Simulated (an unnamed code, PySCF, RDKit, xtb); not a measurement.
**SnSi2H3O: a search for the lowest isomer**

Only the formula SnSi2H3O is given (odd number of electrons). Aim: find the structure of lowest free energy at 298.15 K, then its properties.

The funnel: GFN2-xTB relaxations, single points with a density functional, relaxations at PBE0-D3(BJ)/def2-SVP, harmonic vibrations, and a last energy at a higher level. All values are calculated.

7 further runs of the same task are left out: 1 for a known fault of the program, 6 set aside as unsound or not needed.

### Step 1. Possible bonding patterns

All bonding patterns within simple valence rules are listed by program: one Lewis structure each, at most two rings and one unusual centre or charged pair. O–O, O–halogen and N–halogen bonds and N–N–N chains are not drawn. That gives 67 candidates.

c007 [O]1[SiH]=[Si][SnH2]1; c011 O[SiH2][Sn]#[Si]; c033 O=[SiH][SnH]=[SiH]; c048 O=[Si]=[Sn][SiH3]; c073 O=[Si]1[SiH][SnH2]1; c099 O[Si]1=[Si][SnH2]1; c101 O[Si]1=[SiH][SnH]1; c115 [O]1[Si@H]2[SiH][Sn@H]12; c122 [SiH]=[Si]1[O][SnH2]1; c125 [O][SiH2][Sn]#[SiH]; c127 O=[Si]1[SiH2][SnH]1; c131 O1[Si@H]2[SnH][Si@H]12; c133 O[Si]#[Sn][SiH2]; c148 [O][SiH2][Si]#[SnH]; c161 [O]1[SiH]=[SiH][SnH]1; c173 [O][SnH2][Si]#[SiH]; c188 O=[Si]=[SiH][SnH2]; c190 O1[SiH]=[Sn][SiH2]1; c202 [SiH2]=[Si]1[O][SnH]1; c225 [Si]#[Si][O][SnH3]; c237 [SnH]=[Si]1O[SiH2]1; c254 [O][SnH]1[SiH]=[SiH]1; c258 O1[Si]2[SnH2][Si@H]12; c272 [SiH]#[Si][O][SnH2]; c290 O1[Si]=[SnH][SiH2]1; c298 [O]1[Si]=[SiH][SnH2]1; c307 [SiH2][Sn]1=[SiH][O]1; c326 [OH][Sn]1[SiH]=[SiH]1; c329 [OH][SnH2][Si]#[Si]; c339 [O]=[Sn][SiH]=[SiH2]; c350 [OH][SnH][Si]#[SiH]; c380 [SnH3][Si]1=[Si]O1; c383 [O]1[Si]2[SiH2][Sn@H]12; c389 [SiH2]O[Si]#[SnH]; c395 O[SiH]=[Sn]=[SiH]; c396 [O]=[SnH][Si]=[SiH2]; c413 O[SiH]=[Si]=[SnH]; c454 [SiH3][Si]1=[Sn][O]1; c460 O[SiH2][Si]#[Sn]; c478 [O]=[Sn]=[Si][SiH3]; and 27 more.

Candidates are built by distance geometry, with a force field where one applies, in up to four conformers (letters a to d). 6 starts with atoms placed at random are added, to find patterns that the rules miss.

### Step 2. Search with GFN2-xTB

All 142 starts are relaxed the same way. One of them, c122b (enumerated, embedded by distance geometry and UFF), in full:

start.xyz reads:

```xyz
7
c122b
O      1.116773     2.491163     2.207386
Si     1.066199     1.369741    -1.225701
Si     0.732346     1.905667     0.381401
Sn    -0.891929     2.402594     2.125928
H      2.435578     1.373847    -1.832884
H     -1.747719     4.030170     1.568738
H     -1.820278     0.704855     2.269596
```

Launch:

```sh
$ xtb start.xyz --gfn 2 --opt --uhf 1
```

The program printed, shortened:

```text
* xtb version 6.7.1
[...]
          :  # basis functions                  37          :
[...]
          :  # electrons                        21          :
[...]
          :  Hamiltonian                  GFN2-xTB          :
[...]
          :  net charge                          0          :
          :  unpaired electrons                  1          :
[...]
   *** convergence criteria satisfied after 36 iterations ***
[...]
   *** GEOMETRY OPTIMIZATION CONVERGED AFTER 20 ITERATIONS ***
[...]
   *** convergence criteria satisfied after 3 iterations ***
[...]
         ::                     SUMMARY                     ::
         :::::::::::::::::::::::::::::::::::::::::::::::::::::
         :: total energy             -11.165144129093 Eh    ::
         :: gradient norm              0.000327339911 Eh/a0 ::
         :: HOMO-LUMO gap              1.409662698813 eV    ::
         ::.................................................::
         :: SCC energy               -11.215115275046 Eh    ::
         :: -> isotropic ES            0.035801059740 Eh    ::
         :: -> anisotropic ES         -0.002814917726 Eh    ::
         :: -> anisotropic XC         -0.036115801376 Eh    ::
         :: -> dispersion             -0.008788259753 Eh    ::
         :: repulsion energy           0.049971145953 Eh    ::
         :: add. restraining           0.000000000000 Eh    ::
         :: total charge               0.000000000000 e     ::
         :::::::::::::::::::::::::::::::::::::::::::::::::::::
[...]
        11        1.0000           -0.2940941              -8.0027 (HOMO)
        12                         -0.2422900              -6.5930 (LUMO)
[...]
          | TOTAL ENERGY              -11.165144129093 Eh   |
          | GRADIENT NORM               0.000327339911 Eh/α |
          | HOMO-LUMO GAP               1.409662698813 eV   |
           -------------------------------------------------
[...]
```

### Step 3. The minima found

136 of the 142 relaxations converged; 42 ended on a minimum already found. 94 distinct structures remain, the lowest 22 here:

| label | start | SMILES after | spin | energy (kcal/mol) | note |
| --- | --- | --- | --- | --- | --- |
| c190a | drawn | [O]1[SiH][Sn][SiH2]1 ‡ | doublet | 0.0 |  |
| c290a | drawn | [O]1[Si][SnH][SiH2]1 ‡ | doublet | 2.8 |  |
| c048b | drawn | O=[Si]=[Sn][SiH3] | doublet | 7.6 |  |
| c797b | drawn | O=[Si]=[Sn][SiH3] | doublet | 8.0 | bonds changed |
| c490a | drawn | [O]1[SiH][SnH][SiH]1 ‡ | doublet | 8.1 | bonds changed |
| c689a | drawn | [Si][Sn][O][SiH3] ‡ | doublet | 10.6 |  |
| c638b | drawn | [SiH]O[SiH][SnH] | doublet | 12.2 | bonds changed |
| c127a | drawn | [O][Si][SnH][SiH2] ‡ | doublet | 16.5 | bonds changed |
| c307a | drawn | O=[SiH][Sn]=[SiH2] | doublet | 16.6 | bonds changed |
| c127b | drawn | [O][Si][SnH][SiH2] ‡ | doublet | 16.7 | bonds changed |
| c307b | drawn | O=[SiH][Sn]=[SiH2] | doublet | 16.7 | bonds changed |
| c999b | drawn | [O][Si][SnH][SiH2] ‡ | doublet | 16.7 |  |
| c999a | drawn | [O][Si][SnH][SiH2] ‡ | doublet | 16.7 |  |
| c537b | drawn | O=[SiH][Sn]=[SiH2] | doublet | 16.7 |  |
| c161a | drawn | [O]1[SiH][SiH][SnH]1 ‡ | doublet | 18.7 |  |
| c875 | random and drawn | [O]1[Si][SiH2][SnH]1 ‡ | doublet | 19.4 |  |
| c115b | drawn | [O]1[SiH][SiH][SnH]1 ‡ | doublet | 19.5 | bonds changed |
| c258b | drawn | [Si]O[SiH][SnH2] | doublet | 20.1 | bonds changed |
| c485c | drawn | [O][SiH][SiH][SnH] ‡ | doublet | 20.1 |  |
| c797a | drawn | [O][Si][Sn][SiH3] ‡ | doublet | 20.3 | bonds changed |
| c258a | drawn | [Si]O[SiH][SnH2] | doublet | 20.4 | bonds changed |
| c829b | drawn | [O][SiH][SiH][SnH] ‡ | doublet | 21.0 | bonds changed |

‡ marks the bonded skeleton alone, with all bonds drawn single: no Lewis structure was assigned that passes a check against the bond lengths.

GFN2-xTB has no spin polarisation, so it can't rank spin states and is rough for open shells.

### Step 4. Screening with a density functional

A choice of the minima (the low ones first, few conformers of a pattern, up to a cap) and the lowest that fell apart get a single point at r2SCAN-D4/def2-SVP on the tight-binding geometry, and one at HF/STO-3G for comparison. Within 25 kcal/mol but not screened, among others: c999b, c999a, c537b, c797a, c258a, c829b, c485b, c485a, c148a. The first, c190a:

input.yaml reads:

```yaml
crystal:
  periodic: [false, false, false]
  atoms:
    - {symbol: O, position_ang: [1.546773, 0.405997, 0.705035]}
    - {symbol: Si, position_ang: [2.680157, 0.584263, -0.424214]}
    - {symbol: Si, position_ang: [-0.029138, 0.799130, 0.170183]}
    - {symbol: Sn, position_ang: [1.009756, 1.358510, -2.165811]}
    - {symbol: H, position_ang: [3.878281, 0.184384, 0.315280]}
    - {symbol: H, position_ang: [-0.736369, -0.439059, 0.511226]}
    - {symbol: H, position_ang: [-0.411639, 1.783561, 1.187136]}
basis:
  gaussian:
    orbitals: def2-SVP
output:
  orbitals: {seedname: orbitals}
magnetization:
  spin_polarized: true
  initial_magnetization: 1
hamiltonian:
  xc: r2scan
  dispersion: d4
scf:
  lower_state_search: off
```

Launch:

```sh
$ dft run input.yaml --threads 2 --pin off --max-ram 4350MiB --events-out events.jsonl --progress --plain --runs-dir runs
```

The program printed, shortened:

```text
Warning: RAYON_NUM_THREADS=2 ignored (pool sized by the plan → 2); use --threads N
Functional definition: r2SCAN
  name "r2SCAN"
[...]
1000 factors; their error is unknown
[...]
mean field -23675.91299171 eV, -870.0737543352 hartree, gradient 7.7e-6 eV, S^2 0.755400; 0 other end points of the search recorded, 0 dependent functions left out
reference -23675.91300412 eV, -870.0737547910 hartree; 31, 30 occupied and 60, 61 virtual orbitals, 1000 factors
Total energy: -23675.96463758 eV, -870.0756522858 hartree
Checks for a lower state left out: stability, starts, cluster_reference, orbital_swaps, neighbouring_geometries, increment
```

It took 4.5 s on 2 threads of Intel Xeon Platinum 8259CL at 2.50GHz (Skylake/Cascade Lake), shared host.

Relative energies in kcal/mol, each column from its lowest structure that stays in one piece:

| label | SMILES | spin | GFN2-xTB | HF/STO-3G | r2SCAN-D4/def2-SVP |
| --- | --- | --- | --- | --- | --- |
| c190a | [O]1[SiH][Sn][SiH2]1 ‡ | doublet | 0.0 | 2.4 | 0.0 |
| c290a | [O]1[Si][SnH][SiH2]1 ‡ | doublet | 2.8 | 0.0 | 12.7 |
| c048b | O=[Si]=[Sn][SiH3] | doublet | 7.6 | 32.5 | 20.3 |
| c797b | O=[Si]=[Sn][SiH3] | doublet | 8.0 | 33.3 | 20.9 |
| c875 | [O]1[Si][SiH2][SnH]1 ‡ | doublet | 19.4 | 36.9 | 26.1 |
| c490a | [O]1[SiH][SnH][SiH]1 ‡ | doublet | 8.1 | 33.9 | 29.4 |
| c115b | [O]1[SiH][SiH][SnH]1 ‡ | doublet | 19.5 | 52.6 | 35.0 |
| c161a | [O]1[SiH][SiH][SnH]1 ‡ | doublet | 18.7 | 56.4 | 35.5 |
| c689a | [Si][Sn][O][SiH3] ‡ | doublet | 10.6 | 55.8 | 36.2 |
| c307a | O=[SiH][Sn]=[SiH2] | doublet | 16.6 | 60.3 | 42.5 |
| c307b | O=[SiH][Sn]=[SiH2] | doublet | 16.7 | 58.9 | 43.0 |
| c638b | [SiH]O[SiH][SnH] | doublet | 12.2 | 64.8 | 46.3 |
| c485c | [O][SiH][SiH][SnH] ‡ | doublet | 20.1 | 68.5 | 48.4 |
| c127a | [O][Si][SnH][SiH2] ‡ | doublet | 16.5 | 62.6 | 50.8 |
| c127b | [O][Si][SnH][SiH2] ‡ | doublet | 16.7 | 66.7 | 51.4 |
| c258b | [Si]O[SiH][SnH2] | doublet | 20.1 | 60.0 | 52.3 |
| c851 | O.[Si][Si][SnH] | doublet | 101.0 | 135.0 | 81.1 |

‡ marks the bonded skeleton alone, with all bonds drawn single: no Lewis structure was assigned that passes a check against the bond lengths.

Measured from c190a, GFN2-xTB misplaces c127b by 35 kcal/mol against r2SCAN-D4/def2-SVP, so minima dropped on its energies alone could hide the lowest isomer.

### Step 5. Patterns that tight binding lost

Some ordinary bonding patterns rearranged or fell apart under GFN2-xTB. Their starts are relaxed at r2SCAN-D4/def2-SVP instead (label ending in r). The first, c007ar:

input.yaml reads:

```yaml
crystal:
  periodic: [false, false, false]
  atoms:
    - {symbol: O, position_ang: [1.448235, -0.313660, 0.917238]}
    - {symbol: Si, position_ang: [2.666976, 0.311829, -0.301308]}
    - {symbol: Si, position_ang: [1.555194, 1.733266, -1.248747]}
    - {symbol: Sn, position_ang: [-0.056430, 0.887282, 0.288814]}
    - {symbol: H, position_ang: [4.113246, -0.081154, -0.516412]}
    - {symbol: H, position_ang: [-1.341035, -0.041399, -0.475748]}
    - {symbol: H, position_ang: [-0.436950, 2.071464, 1.566628]}
basis:
  gaussian: {orbitals: def2-SVP}
magnetization: {spin_polarized: true, initial_magnetization: 1}
hamiltonian: {xc: r2scan, dispersion: d4}
relax: {f_tol: 0.01}
output: {orbitals: {seedname: orbitals}}
```

Launch:

```sh
$ dft run input.yaml --threads 2 --pin off --max-ram 4350MiB --events-out events.jsonl --progress --plain --runs-dir runs
```

The program printed, shortened:

```text
Warning: RAYON_NUM_THREADS=2 ignored (pool sized by the plan → 2); use --threads N
[...]
[... 2 set-up lines as earlier in the session ...]
[...]
1000 factors; their error is unknown
[...]
mean field -23672.78010374 eV, -869.9586228257 hartree, gradient 7.4e-6 eV, S^2 0.763434; 5 other end points of the search recorded, 0 dependent functions left out
[...]
reference -23672.78011687 eV, -869.9586233083 hartree; 31, 30 occupied and 60, 61 virtual orbitals, 1000 factors
[...]
Atom 2 at     1.667971     2.037502    -1.603646 Å, force    -0.003215     0.001501     0.000060 eV/Å
Atom 3 at    -0.067744     1.028577     0.170943 Å, force    -0.008165    -0.000238     0.003864 eV/Å
Atom 4 at     3.970561    -0.295106    -0.229811 Å, force     0.003214    -0.001212     0.000173 eV/Å
Atom 5 at    -1.306050    -0.108626    -0.209256 Å, force     0.004586     0.000767    -0.000673 eV/Å
Atom 6 at    -0.500583     1.786612     1.657277 Å, force     0.003810    -0.000850    -0.002745 eV/Å
Dipole moment:    -0.029285     0.000394     0.012205 e Å
```

Run time: 73 s. Hardware: 2 threads of Intel Xeon Platinum 8259CL at 2.50GHz (Skylake/Cascade Lake), shared host.

Energies at r2SCAN-D4/def2-SVP after that relaxation, from the lowest structure of the screen (which was not relaxed at this level):

| label | SMILES | spin | energy (kcal/mol) |
| --- | --- | --- | --- |
| c007ar | [O]1[SiH][Si][SnH2]1 ‡ | doublet | 30.8 |
| c073ar | O=[Si]1[SiH][SnH2]1 | doublet | 48.7 |
| c099ar | O[Si]1=[Si][SnH2]1 | doublet | 47.2 |
| c115ar | [O]1[SiH][SiH][SnH]1 ‡ | doublet | 24.4 |
| c127ar | [O][Si]1[H][Sn][SiH2]1 ‡ | doublet | 27.4 |

‡ marks the bonded skeleton alone, with all bonds drawn single: no Lewis structure was assigned that passes a check against the bond lengths.

### Step 6. Third filter: density-functional geometries

3 candidates are relaxed at PBE0-D3(BJ)/def2-SVP (chosen among the lowest in one piece). The first, c190a:

input.yaml reads:

```yaml
crystal:
  periodic: [false, false, false]
  atoms:
    - {symbol: O, position_ang: [1.546773, 0.405997, 0.705035]}
    - {symbol: Si, position_ang: [2.680157, 0.584263, -0.424214]}
    - {symbol: Si, position_ang: [-0.029138, 0.799130, 0.170183]}
    - {symbol: Sn, position_ang: [1.009756, 1.358510, -2.165811]}
    - {symbol: H, position_ang: [3.878281, 0.184384, 0.315280]}
    - {symbol: H, position_ang: [-0.736369, -0.439059, 0.511226]}
    - {symbol: H, position_ang: [-0.411639, 1.783561, 1.187136]}
basis:
  gaussian:
    orbitals: def2-SVP
total_charge: 0
magnetization:
  spin_polarized: true
  initial_magnetization: 1
hamiltonian:
  xc: {name: PBE0}
  dispersion: d3bj
relax:
  f_tol: 0.003
```

Launch:

```sh
$ dft run input.yaml --threads 2 --pin off --max-ram 4350MiB --events-out events.jsonl --progress --plain --runs-dir runs
```

The program printed, shortened:

```text
Warning: RAYON_NUM_THREADS=2 ignored (pool sized by the plan → 2); use --threads N
[...]
Functional definition: PBE0
  name "PBE0"
[...]
1021 factors; integrals over basis functions are off by at most 3.4e-4 eV
[...]
mean field -23667.45197978 eV, -869.7628178818 hartree, gradient 1.9e-5 eV, S^2 0.753481; 2 other end points of the search recorded, 0 dependent functions left out
[...]
Atom 2 at     0.049298     0.759141     0.264530 Å, force     0.000129    -0.000169     0.000224 eV/Å
Atom 3 at     1.027924     1.363694    -2.191641 Å, force     0.000076     0.000060    -0.000074 eV/Å
Atom 4 at     4.018010     0.226024     0.110581 Å, force    -0.000042    -0.000086     0.000058 eV/Å
Atom 5 at    -0.853326    -0.426522     0.407247 Å, force     0.000062     0.000082     0.000113 eV/Å
Atom 6 at    -0.519012     1.860863     1.103660 Å, force     0.000101    -0.000131    -0.000106 eV/Å
Dipole moment:     0.111516     0.036480    -0.173367 e Å
```

It took 48 s on 2 threads of Intel Xeon Platinum 8259CL at 2.50GHz (Skylake/Cascade Lake), shared host.

Energy change by step (eV): 0.0000, -0.3063, 0.0531, -0.4391, -0.4682, -0.4762, -0.4785, -0.4785, -0.4786.

After the run. Bond lengths: O1–Si2 1.664 Å, O1–Si3 1.741 Å, Si2–Sn4 2.570 Å, Si3–Sn4 2.712 Å, Si2–H5 1.506 Å, Si3–H6 1.497 Å, Si3–H7 1.497 Å. Some angles: O1–Si2–Sn4 102.5°, Si2–O1–Si3 102.2°, O1–Si3–Sn4 95.1°, Si2–Sn4–Si3 60.2°, O1–Si2–H5 108.0°, Sn4–Si2–H5 149.4°, O1–Si3–H6 107.5°, O1–Si3–H7 107.5°, Sn4–Si3–H6 118.7°, Sn4–Si3–H7 118.7°.

### Step 7. The relaxed candidates

| label | spin | r2SCAN-D4/def2-SVP (kcal/mol) | PBE0-D3(BJ)/def2-SVP, relaxed (kcal/mol) | time | note |
| --- | --- | --- | --- | --- | --- |
| c190a | doublet | 0.0 | 0.0 | 48 s |  |
| c290a | doublet | 12.7 | 8.8 | 1.7 min | rearranged to [H]1[Si]2[O][SiH2][Sn]12 ‡ |
| c048b | doublet | 20.3 | 30.4 | 59 s |  |

‡ marks the bonded skeleton alone, with all bonds drawn single: no Lewis structure was assigned that passes a check against the bond lengths.

c190a: Bond lengths: O1–Si2 1.664 Å, O1–Si3 1.741 Å, Si2–Sn4 2.570 Å, Si3–Sn4 2.712 Å, Si2–H5 1.506 Å, Si3–H6 1.497 Å, Si3–H7 1.497 Å. Some angles: O1–Si2–Sn4 102.5°, Si2–O1–Si3 102.2°, O1–Si3–Sn4 95.1°, Si2–Sn4–Si3 60.2°, O1–Si2–H5 108.0°, Sn4–Si2–H5 149.4°, O1–Si3–H6 107.5°, O1–Si3–H7 107.5°, Sn4–Si3–H6 118.7°, Sn4–Si3–H7 118.7°.

c290a: Bond lengths: O1–Si2 1.681 Å, O1–Si3 1.714 Å, Si2–Sn4 2.702 Å, Si3–Sn4 2.698 Å, Sn4–H5 1.997 Å, Si3–H6 1.497 Å, Si3–H7 1.496 Å. Some angles: O1–Si2–Sn4 98.5°, Si2–O1–Si3 103.9°, O1–Si3–Sn4 97.8°, Si2–Sn4–Si3 59.4°, O1–Si3–H6 108.3°, O1–Si3–H7 109.3°, Sn4–Si3–H6 116.0°, Sn4–Si3–H7 116.3°, Si2–Sn4–H5 40.7°, Si3–Sn4–H5 72.1°.

c048b: Bond lengths: O1–Si2 1.526 Å, Si2–Sn4 2.547 Å, Si3–Sn4 2.697 Å, Si3–H5 1.498 Å, Si3–H6 1.498 Å, Si3–H7 1.497 Å. Angles: O1–Si2–Sn4 178.8°, Si2–Sn4–Si3 75.6°, Sn4–Si3–H5 103.4°, Sn4–Si3–H6 115.6°, Sn4–Si3–H7 114.0°, H5–Si3–H6 107.6°, H5–Si3–H7 107.8°, H6–Si3–H7 108.0°.

### Step 8. Harmonic analysis of the finalists

The lowest few in one piece go on as finalists. Harmonic vibrations at PBE0-D3(BJ)/def2-SVP test each finalist and give the zero-point energy and the thermal terms. The first, c190a:

input.yaml reads:

```yaml
crystal:
  periodic: [false, false, false]
  atoms:
    - {symbol: O, position_ang: [1.592596, 0.326487, 0.944759]}
    - {symbol: Si, position_ang: [2.622331, 0.567099, -0.340301]}
    - {symbol: Si, position_ang: [0.049298, 0.759141, 0.264530]}
    - {symbol: Sn, position_ang: [1.027924, 1.363694, -2.191641]}
    - {symbol: H, position_ang: [4.018010, 0.226024, 0.110581]}
    - {symbol: H, position_ang: [-0.853326, -0.426522, 0.407247]}
    - {symbol: H, position_ang: [-0.519012, 1.860863, 1.103660]}
basis:
  gaussian:
    orbitals: def2-SVP
magnetization:
  spin_polarized: true
  initial_magnetization: 1
hamiltonian:
  xc: pbe0
  dispersion: d3bj
scf:
  lower_state_search: "off"
phonons: {}
```

Launch:

```sh
$ dft run input.yaml --threads 2 --pin off --max-ram 4350MiB --events-out events.jsonl --progress --plain --runs-dir runs
```

The program printed, shortened:

```text
Warning: RAYON_NUM_THREADS=2 ignored (pool sized by the plan → 2); use --threads N
[... 2 set-up lines as earlier in the session ...]
[...]
1025 factors; integrals over basis functions are off by at most 3.3e-4 eV
[...]
mean field -23667.93664699 eV, -869.7806290732 hartree, gradient 3.0e-6 eV, S^2 0.753647; 0 other end points of the search recorded, 0 dependent functions left out
[...]
Atom 5 at    -0.853326    -0.426522     0.407247 Å, force     0.000058     0.000077     0.000114 eV/Å
Atom 6 at    -0.519012     1.860863     1.103660 Å, force     0.000101    -0.000133    -0.000107 eV/Å
Dipole moment:     0.111517     0.036479    -0.173368 e Å
Vibrations: 131.63 235.82 277.68 312.20 336.14 404.46 632.99 696.86 714.45 832.15 927.56 954.28 2163.86 2205.80 2216.86 cm⁻¹, zero-point energy 0.808547 eV
Checks for a lower state left out: stability, starts, cluster_reference, orbital_swaps, neighbouring_geometries, increment
```

Wall time 3 min (2 threads of Intel Xeon Platinum 8259CL at 2.50GHz (Skylake/Cascade Lake), shared host).

### Step 9. Thermal terms of the finalists

At 298.15 K and 1 atm, ideal gas, rigid rotor and harmonic oscillator:

| label | SMILES | spin | point group | lowest mode (cm⁻¹) | zero-point (kcal/mol) | G − E (kcal/mol) |
| --- | --- | --- | --- | --- | --- | --- |
| c190a | [O]1[SiH][Sn][SiH2]1 ‡ | doublet | Cs | 132 | 18.6 | -1.5 |
| c290a | [H]1[Si]2[O][SiH2][Sn]12 ‡ | doublet | C1 | 148 | 17.8 | -2.8 |
| c048b | [O][Si][Sn][SiH3] ‡ | doublet | C1 | 22 | 17.7 | -5.5 |

Chiral structures get −RT ln 2 for their mirror image.

‡ marks the bonded skeleton alone, with all bonds drawn single: no Lewis structure was assigned that passes a check against the bond lengths.

### Step 10. The final energy

Each finalist gets a single point at CCSD(T)/def2-SVP.

c190a, CCSD(T)/def2-SVP:

input.yaml reads:

```yaml
crystal:
  periodic: [false, false, false]
  atoms:
    - symbol: O
      position_ang: [1.592596, 0.326487, 0.944759]
    - symbol: Si
      position_ang: [2.622331, 0.567099, -0.340301]
    - symbol: Si
      position_ang: [0.049298, 0.759141, 0.264530]
    - symbol: Sn
      position_ang: [1.027924, 1.363694, -2.191641]
    - symbol: H
      position_ang: [4.018010, 0.226024, 0.110581]
    - symbol: H
      position_ang: [-0.853326, -0.426522, 0.407247]
    - symbol: H
      position_ang: [-0.519012, 1.860863, 1.103660]
basis:
  gaussian: {orbitals: def2-SVP}
magnetization: {spin_polarized: true, initial_magnetization: 1}
correlation: {method: ccsd_t, frozen_orbitals: {H: 0, O: 1, Sn: 4, Si: 5}}
scf: {omitted_lower_state_checks: [cluster_reference]}
```

Launch:

```sh
$ dft run input.yaml --threads 2 --pin off --max-ram 4350MiB --events-out events.jsonl --progress --plain --runs-dir runs
```

The program printed, shortened:

```text
Warning: RAYON_NUM_THREADS=2 ignored (pool sized by the plan → 2); use --threads N
Functional definition: HF
  name "HF"
[...]
956 factors; integrals over basis functions are off by at most 1.2e-3 eV
[...]
mean field -23608.68576258 eV, -867.6031992328 hartree, gradient 2.9e-6 eV, S^2 0.761507; 2 other end points of the search recorded, 0 dependent functions left out
15 core orbitals not correlated: weight in the atoms' cores, before any rotation towards them, 1.000 or more for the frozen orbitals, at most 0.000 for the correlated occupied ones
reference -23608.68576258 eV, -867.6031992328 hartree; 16, 15 occupied and 60, 61 virtual orbitals, 956 factors
second order -12.32253991 eV of doubles, -0.00000000 eV of singles
cycle   1  -12.82444974 eV  change   -5.0e-1 eV  update   1.2e-1
[...]
cycle  12  -13.41481683 eV  change   -2.0e-5 eV  update   2.3e-5
perturbative correction -0.50118851 eV, -0.0184183379 hartree
Total energy: -23622.60176792 eV, -868.1146029964 hartree
Checks for a lower state left out: cluster_reference
```

Wall time 22 s (2 threads of Intel Xeon Platinum 8259CL at 2.50GHz (Skylake/Cascade Lake), shared host); peak memory 0.64 GiB.

(Part 1 of 2 ends here.)
